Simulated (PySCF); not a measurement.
# C2H3BF3P: the cost of one run

Programs: PySCF 2.14.0, with density-fitted response routines of our own. Each step states its level of theory. These are calculated values for one molecule in the gas phase, unless marked as measured. Atoms count from 0, in the outputs and in this text.

### Step 1. The molecule as given

10 atoms, charge 0, multiplicity 1; geometry from: GFN2-xTB. The atoms were then displaced at random by about 0.01 Å, so the start is not that level's minimum.

Bonds of the start (Å): F0–C1 1.29, C1–F2 1.33, C1–C3 1.37, C3–F4 1.34, C3–B5 1.52, B5–P6 1.85, B5–H7 1.16, P6–H8 1.39, P6–H9 1.36.

### Step 2. Geometry optimisation at PBE0-D3(BJ)/def2-SVP

What the job is given:

```
{"job": {"xc": "PBE0", "basis": "def2-SVP", "d3": "d3bj", "grid": 1, "shake": 0.01, "kind": "geom"}, "charge": 0, "multiplicity": 1}
F     -2.639600     1.561860     0.007940
C     -1.803110     0.647930    -0.357710
F     -2.276080    -0.010210    -1.414130
C     -0.586320     0.387330     0.217170
F     -0.305110     1.155590     1.281600
B      0.393730    -0.673890    -0.249820
P      1.946390    -0.903580     0.738620
H      0.108940    -1.401210    -1.113190
H      2.318120     0.389110     1.072930
H      2.893480    -1.173860    -0.204470
```

Run with:

```sh
$ OMP_NUM_THREADS=1 python probes_run.py task.json out
```

One launch serves the whole session: the jobs run in the order shown.

**Question.** How long does this first job take on 1 thread of Arm Neoverse V1, shared host, and how much memory does it need?

About 46 s, with a peak of 0.5 GiB.
